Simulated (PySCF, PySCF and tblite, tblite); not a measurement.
**4-formylbenzonitrile (C₈H₅NO): conformers and averaged spectra**

Which conformers does 4-formylbenzonitrile (C₈H₅NO) (`N#Cc1ccc(C=O)cc1`) populate, and what do their averaged NMR parameters look like?

Programs: PySCF 2.14.0 with density-fitted response routines of our own, and tblite 0.8.0. All values are computed, except where a source is named. Atoms count from 0 throughout.

## 1. The molecule as given

15 atoms, charge 0, multiplicity 1; geometry from: MMFF94s geometry.

Bonds of the start (Å): C1–C2 1.42, C2–C3 1.40, C2–C9 1.41, C3–C4 1.40, C3–H10 1.10, C4–C5 1.40, C4–H11 1.09, C5–C6 1.47, C5–C8 1.40, C6–H12 1.10, C6–O7 1.22, C8–C9 1.39, C8–H13 1.09, C9–H14 1.10, N0–C1 1.18.

## 2. GFN2-xTB relaxation, conformer 1

The job: settings as JSON, then the geometry in Å.

```
{"job": {"xc": "GFN2-xTB", "basis": "xTB", "kind": "relax"}, "charge": 0, "multiplicity": 1}
N      4.150500    -0.388800     0.500200
C      2.989500    -0.278900     0.352900
C      1.586000    -0.153700     0.193700
C      0.742500    -1.257600     0.327800
C     -0.639100    -1.135800     0.175600
C     -1.190500     0.113000    -0.148900
C     -2.643600     0.262800    -0.329200
O     -3.403800    -0.683700    -0.202900
C     -0.354700     1.228400    -0.292600
C      1.017900     1.096200    -0.120400
H      1.157500    -2.242500     0.579400
H     -1.287000    -2.006900     0.284200
H     -3.018500     1.270600    -0.562300
H     -0.770800     2.205700    -0.540800
H      1.659600     1.979200    -0.238400
```

The run is started by

```bash
$ OMP_NUM_THREADS=1 python ens_run.py task.json out
```

The driver reads the study from task.json and runs its stages one after another.

The log of the run:

```text
step      E/eV     max force
  0    -723.40948    3.446
  1    -723.15459   11.319
  2    -723.49199    1.223
  3    -723.50057    1.225
  4    -723.51603    0.344
  5    -723.52393    0.312
  6    -723.52722    0.188
  7    -723.52855    0.095
  8    -723.52954    0.083
  9    -723.53056    0.123
 10    -723.53114    0.086
 11    -723.53140    0.033
 12    -723.53140    0.033
 13    -723.53148    0.034
 14    -723.53161    0.078
 15    -723.53161    0.122
 16    -723.53168    0.042
 17    -723.53170    0.018
 18    -723.53174    0.024
 19    -723.53178    0.016
 20    -723.53180    0.017
 21    -723.53183    0.020
 22    -723.53185    0.016
 23    -723.53187    0.011
 24    -723.53188    0.008
 25    -723.53189    0.008
 26    -723.53190    0.011
 27    -723.53191    0.011
 28    -723.53192    0.007
 29    -723.53192    0.003
```

Gain 0.122 eV; displacement 0.03 Å root mean square.

## 3. Shieldings, conformer 1: KT3/pcSseg-1 in chloroform

The job: settings as JSON, then the geometry in Å.

```
{"job": {"xc": "KT3", "basis": "pcSseg-1", "solvent": "chloroform", "kind": "nmr", "pop": true}, "charge": 0, "multiplicity": 1}
N      4.095245    -0.381793     0.491630
C      2.962487    -0.275780     0.355239
C      1.563209    -0.146104     0.186948
C      0.739909    -1.265199     0.334987
C     -0.621768    -1.131568     0.169557
C     -1.176539     0.111439    -0.143185
C     -2.632408     0.235851    -0.315994
O     -3.420035    -0.667131    -0.210470
C     -0.347899     1.224334    -0.289428
C      1.016054     1.100477    -0.126191
H      1.178095    -2.221955     0.576953
H     -1.283152    -1.978228     0.277484
H     -2.965368     1.263975    -0.560615
H     -0.779278     2.184773    -0.531633
H      1.667034     1.954900    -0.237193
```

The log of the run:

```text
coarse grid: 13936 points
cycle   1  E = -444.4758712205  dE =  1.672e+00  |g| = 9.286e-01  |ddm| = 4.232e+00
cycle   2  E = -443.5151989046  dE =  9.607e-01  |g| = 2.235e+00  |ddm| = 4.702e+00
cycle   3  E = -444.6308719740  dE = -1.116e+00  |g| = 2.884e-01  |ddm| = 4.026e+00
cycle   4  E = -444.6491651922  dE = -1.829e-02  |g| = 1.321e-01  |ddm| = 4.835e-01
cycle   5  E = -444.6518322999  dE = -2.667e-03  |g| = 9.345e-02  |ddm| = 1.972e-01
cycle   6  E = -444.6536292435  dE = -1.797e-03  |g| = 2.415e-02  |ddm| = 8.953e-02
cycle   7  E = -444.6537551488  dE = -1.259e-04  |g| = 6.397e-03  |ddm| = 2.898e-02
cycle   8  E = -444.6537643141  dE = -9.165e-06  |g| = 2.724e-03  |ddm| = 9.261e-03
final grid: 138728 points
cycle   9  E = -444.6749063399  dE = -2.479e-04  |g| = 1.750e-02  |ddm| = 1.489e-01
cycle  10  E = -444.6746064473  dE =  2.999e-04  |g| = 4.175e-02  |ddm| = 6.441e-02
cycle  11  E = -444.6749613666  dE = -3.549e-04  |g| = 4.906e-03  |ddm| = 4.746e-02
cycle  12  E = -444.6749663289  dE = -4.962e-06  |g| = 1.872e-03  |ddm| = 5.411e-03
cycle  13  E = -444.6749671884  dE = -8.595e-07  |g| = 4.560e-04  |ddm| = 2.008e-03
cycle  14  E = -444.6749672140  dE = -2.560e-08  |g| = 2.974e-04  |ddm| = 5.626e-04
cycle  15  E = -444.6749672368  dE = -2.279e-08  |g| = 4.600e-05  |ddm| = 3.190e-04
cycle  16  E = -444.6749672372  dE = -4.577e-10  |g| = 1.828e-05  |ddm| = 6.572e-05
converged SCF energy = -444.6749672372

GIAO shielding tensors (ppm)
atom      isotropic    diamagn.    paramagn.     s11        s22        s33       span
  0 N      -18.539     342.822    -361.361   -149.665   -139.119    233.168    382.833
  1 C       69.019     258.323    -189.304    -45.932    -30.169    283.158    329.090
  2 C       74.250     258.216    -183.966    -19.732     78.255    164.227    183.959
  3 C       55.866     247.429    -191.563    -39.997     37.235    170.361    210.358
  4 C       62.938     249.483    -186.546    -32.362     35.642    185.533    217.895
  5 C       54.666     261.260    -206.594    -27.872     25.616    166.255    194.127
  6 C        2.905     242.308    -239.402    -71.404     -2.722     82.842    154.246
  7 O     -258.660     399.860    -658.520   -805.367   -339.637    369.024   1174.391
  8 C       56.192     249.460    -193.268    -34.701     27.616    175.660    210.361
  9 C       55.173     247.116    -191.943    -42.766     37.816    170.471    213.236
 10 H       23.726      30.826      -7.100     20.088     23.542     27.547      7.459
 11 H       23.423      32.479      -9.056     19.377     24.073     26.821      7.444
 12 H       21.726      27.156      -5.430     18.960     22.116     24.103      5.143
 13 H       23.833      32.083      -8.251     21.197     24.099     26.202      5.005
 14 H       23.676      30.633      -6.957     20.303     23.227     27.497      7.194
```

Wall time 14 s (1 thread of AMD EPYC 9R45, shared host); peak memory 0.86 GiB.

In short: HOMO -6.44 eV, LUMO -3.36 eV; dipole 2.91 D.

## 4. Single-point energy, conformer 1: PBE0/def2-SVP in chloroform

The job, as its differences from that of step 3:

```diff
@@ -1,2 +1,2 @@
-{"job": {"xc": "KT3", "basis": "pcSseg-1", "solvent": "chloroform", "kind": "nmr", "pop": true}, "charge": 0, "multiplicity": 1}
+{"job": {"xc": "PBE0", "basis": "def2-SVP", "solvent": "chloroform", "kind": "sp"}, "charge": 0, "multiplicity": 1}
 N      4.095245    -0.381793     0.491630
```

The log of the run:

```text
coarse grid: 13936 points
cycle   1  E = -436.7933391653  dE =  1.862e+00  |g| = 7.902e-01  |ddm| = 5.112e+00
cycle   2  E = -436.3918077556  dE =  4.015e-01  |g| = 1.607e+00  |ddm| = 2.987e+00
cycle   3  E = -436.9248413842  dE = -5.330e-01  |g| = 9.034e-02  |ddm| = 2.200e+00
cycle   4  E = -436.9263046236  dE = -1.463e-03  |g| = 5.897e-02  |ddm| = 1.793e-01
cycle   5  E = -436.9270572451  dE = -7.526e-04  |g| = 2.482e-02  |ddm| = 7.691e-02
cycle   6  E = -436.9271780189  dE = -1.208e-04  |g| = 6.482e-03  |ddm| = 2.532e-02
cycle   7  E = -436.9271869336  dE = -8.915e-06  |g| = 2.179e-03  |ddm| = 8.126e-03
final grid: 138728 points
cycle   8  E = -436.9948140183  dE = -1.043e-05  |g| = 1.229e-02  |ddm| = 5.041e-02
cycle   9  E = -436.9947343276  dE =  7.969e-05  |g| = 2.346e-02  |ddm| = 4.015e-02
cycle  10  E = -436.9948462295  dE = -1.119e-04  |g| = 1.642e-03  |ddm| = 2.681e-02
cycle  11  E = -436.9948468931  dE = -6.636e-07  |g| = 4.037e-04  |ddm| = 2.214e-03
cycle  12  E = -436.9948469251  dE = -3.197e-08  |g| = 1.811e-04  |ddm| = 5.232e-04
cycle  13  E = -436.9948469317  dE = -6.582e-09  |g| = 4.861e-05  |ddm| = 1.820e-04
cycle  14  E = -436.9948469322  dE = -5.537e-10  |g| = 9.943e-06  |ddm| = 5.869e-05
converged SCF energy = -436.9948469322
```

Run time: 5.2 s. Hardware: 1 thread of AMD EPYC 9R45, shared host; peak memory 0.76 GiB.

Key values: HOMO -7.81 eV, LUMO -2.51 eV; dipole 3.00 D.

## 5. Couplings, conformer 1: B3LYP/6-31G*+pcJ-1

The job, as its differences from that of step 4:

```diff
@@ -1,2 +1,2 @@
-{"job": {"xc": "PBE0", "basis": "def2-SVP", "solvent": "chloroform", "kind": "sp"}, "charge": 0, "multiplicity": 1}
+{"job": {"xc": "B3LYP", "basis": {"default": "6-31G*", "H": "pcJ-1"}, "nuclei": ["H", "F", "P", "Si", "B"], "kind": "j"}, "charge": 0, "multiplicity": 1}
 N      4.095245    -0.381793     0.491630
```

The log of the run:

```text
coarse grid: 13936 points
cycle   1  E = -437.7184122079  dE =  1.915e+00  |g| = 8.881e-01  |ddm| = 4.415e+00
cycle   2  E = -436.9683905644  dE =  7.500e-01  |g| = 2.065e+00  |ddm| = 3.285e+00
cycle   3  E = -437.8845732012  dE = -9.162e-01  |g| = 1.593e-01  |ddm| = 2.543e+00
cycle   4  E = -437.8896079661  dE = -5.035e-03  |g| = 9.166e-02  |ddm| = 2.700e-01
cycle   5  E = -437.8915089705  dE = -1.901e-03  |g| = 3.868e-02  |ddm| = 1.209e-01
cycle   6  E = -437.8918164000  dE = -3.074e-04  |g| = 1.287e-02  |ddm| = 4.264e-02
cycle   7  E = -437.8918490323  dE = -3.263e-05  |g| = 4.289e-03  |ddm| = 1.330e-02
cycle   8  E = -437.8918529638  dE = -3.931e-06  |g| = 1.600e-03  |ddm| = 5.422e-03
final grid: 138728 points
cycle   9  E = -437.8107297321  dE = -2.894e-05  |g| = 6.880e-03  |ddm| = 3.802e-02
cycle  10  E = -437.8107076937  dE =  2.204e-05  |g| = 1.192e-02  |ddm| = 1.815e-02
cycle  11  E = -437.8107408498  dE = -3.316e-05  |g| = 2.844e-03  |ddm| = 1.280e-02
cycle  12  E = -437.8107424968  dE = -1.647e-06  |g| = 6.286e-04  |ddm| = 2.852e-03
cycle  13  E = -437.8107425797  dE = -8.282e-08  |g| = 2.076e-04  |ddm| = 6.954e-04
cycle  14  E = -437.8107425878  dE = -8.109e-09  |g| = 8.533e-05  |ddm| = 2.553e-04
cycle  15  E = -437.8107425892  dE = -1.422e-09  |g| = 3.113e-05  |ddm| = 9.441e-05
cycle  16  E = -437.8107425894  dE = -2.424e-10  |g| = 7.607e-06  |ddm| = 3.930e-05
converged SCF energy = -437.8107425894

Indirect spin-spin couplings (Hz)
  i      j    bonds     total        FC       PSO       DSO        SD
 10 H   11 H    3      9.228     9.374     0.149    -0.296         -
 10 H   12 H    5      0.514     0.948     0.891    -1.325         -
 10 H   14 H    4      0.816     1.465     1.252    -1.902         -
 11 H   12 H    4     -0.701    -0.093     1.182    -1.790         -
 11 H   13 H    4      0.811     1.481     1.230    -1.899         -
 12 H   13 H    4      0.593    -0.120    -1.226     1.938         -
 12 H   14 H    5     -0.237    -0.046     0.510    -0.700         -
 13 H   14 H    3      8.997     9.159     0.144    -0.306         -
```

It took 12 s on 1 thread of AMD EPYC 9R45, shared host; peak memory 0.91 GiB.

This run: HOMO -7.48 eV, LUMO -2.62 eV; dipole 2.35 D.

## 6. Averages: properties at KT3/pcSseg-1 in chloroform

The job: settings as JSON, then the geometry in Å.

```
{"job": {"study": "conf", "smiles": "N#Cc1ccc(C=O)cc1", "search": {"seed": 8381, "n_embed": 60, "ff_keep": 14, "window": 3.0, "nmax": 10, "temps": [220, 260, 298.15, 340, 380], "t_ref": 298.15, "order": 0.002}, "level": {"nmr": {"xc": "KT3", "basis": "pcSseg-1", "solvent": "chloroform"}, "sp": {"xc": "PBE0", "basis": "def2-SVP", "solvent": "chloroform"}, "j": {"xc": "B3LYP", "basis": {"default": "6-31G*", "H": "pcJ-1"}, "nuclei": ["H", "F", "P", "Si", "B"]}}, "kind": "conf"}, "charge": 0, "multiplicity": 1}
N      4.095245    -0.381793     0.491630
C      2.962487    -0.275780     0.355239
C      1.563209    -0.146104     0.186948
C      0.739909    -1.265199     0.334987
C     -0.621768    -1.131568     0.169557
C     -1.176539     0.111439    -0.143185
C     -2.632408     0.235851    -0.315994
O     -3.420035    -0.667131    -0.210470
C     -0.347899     1.224334    -0.289428
C      1.016054     1.100477    -0.126191
H      1.178095    -2.221955     0.576953
H     -1.283152    -1.978228     0.277484
H     -2.965368     1.263975    -0.560615
H     -0.779278     2.184773    -0.531633
H      1.667034     1.954900    -0.237193
```

The log of the run:

```text
conformer  sym    E(xTB)   E(DFT)   G(298.15 K)  weight  dipole/D
    1     Cs      0.000    0.000    0.000   1.0000    3.002

mean shielding (ppm) by class
class atoms           220 K      260 K   298.15 K      340 K      380 K
  0 N  0            -18.539    -18.539    -18.539    -18.539    -18.539
  1 C  1             69.019     69.019     69.019     69.019     69.019
  2 C  2              74.25      74.25      74.25      74.25      74.25
  3 C  3,9            55.52      55.52      55.52      55.52      55.52
  4 C  4,8           59.565     59.565     59.565     59.565     59.565
  5 C  5             54.666     54.666     54.666     54.666     54.666
  6 C  6              2.905      2.905      2.905      2.905      2.905
  7 O  7            -258.66    -258.66    -258.66    -258.66    -258.66
  8 H  10,14         23.701     23.701     23.701     23.701     23.701
  9 H  11,13         23.628     23.628     23.628     23.628     23.628
 10 H  12            21.726     21.726     21.726     21.726     21.726
```

The search (ETKDG and KDG, MMFF94s, GFN2-xTB) embedded 60 structures, kept 1 distinct ones after the force field and 1 after xTB; 1 was carried on (window 3.0 kcal/mol at the search's own energies). Energies: PBE0/def2-SVP in chloroform with D3(BJ).

The conformers at 298 K:

```csv
no.,group,mirror pair,ΔE xTB,ΔE DFT,ΔG,weight (%),μ (D),C4–C5–C6–O7 (°),"A, B, C (GHz)"
1,Cs,no,0.00,0.00,0.00,100.0,3.00,0,"5.09, 0.72, 0.63"
```

Energies in kcal/mol. ΔG holds xTB vibrations and rotation, symmetry numbers and mirror pairs.

Shifts against references run at the same level (13C TMS 185.3, 1H TMS 31.75 ppm of shielding), by class of atoms, at 298 K:

```csv
atoms,environment,average
C6,aldehyde carbonyl carbon,182.4
C5,substituted aromatic carbon,130.6
"C3, C9",aromatic CH,129.8
"C4, C8",aromatic CH,125.7
C1,nitrile carbon,116.3
C2,substituted aromatic carbon,111.1
H12,hydrogen on an aldehyde carbonyl carbon,10.02
"H11, H13",hydrogen on an aromatic CH,8.12
"H10, H14",hydrogen on an aromatic CH,8.04
N0,nitrile nitrogen,-18.5 (σ)
O7,aldehyde oxygen,-258.7 (σ)
```

Couplings (Hz, B3LYP/6-31G*+pcJ-1; one pair named for each class), from conformers that hold 100 % of the weight:

```csv
pair,bonds,average
H10–H11,3,9.1
H10–H14,4,0.8
H11–H13,4,0.8
```

Effective distances for nuclear Overhauser effects, ⟨r⁻⁶⟩^(−1/6) over all pairs of two classes (Å): H11···H12 2.64; H10···H11 2.78.

## 7. Summary of results

| quantity | value |
| --- | --- |
| conformers | 1; the first in weight is no. 1 (Cs), 100 % at 298 K |
| root-mean-square dipole | 3.00 D |
| averaged 13C shifts (KT3/pcSseg-1 in chloroform) | 182.4, 130.6, 129.8, 125.7, 116.3, 111.1 ppm |
| averaged 1H shifts (KT3/pcSseg-1 in chloroform) | 10.02, 8.12, 8.04 ppm |

**Reading.** The search found one conformer in the window, so the averages are its own values.
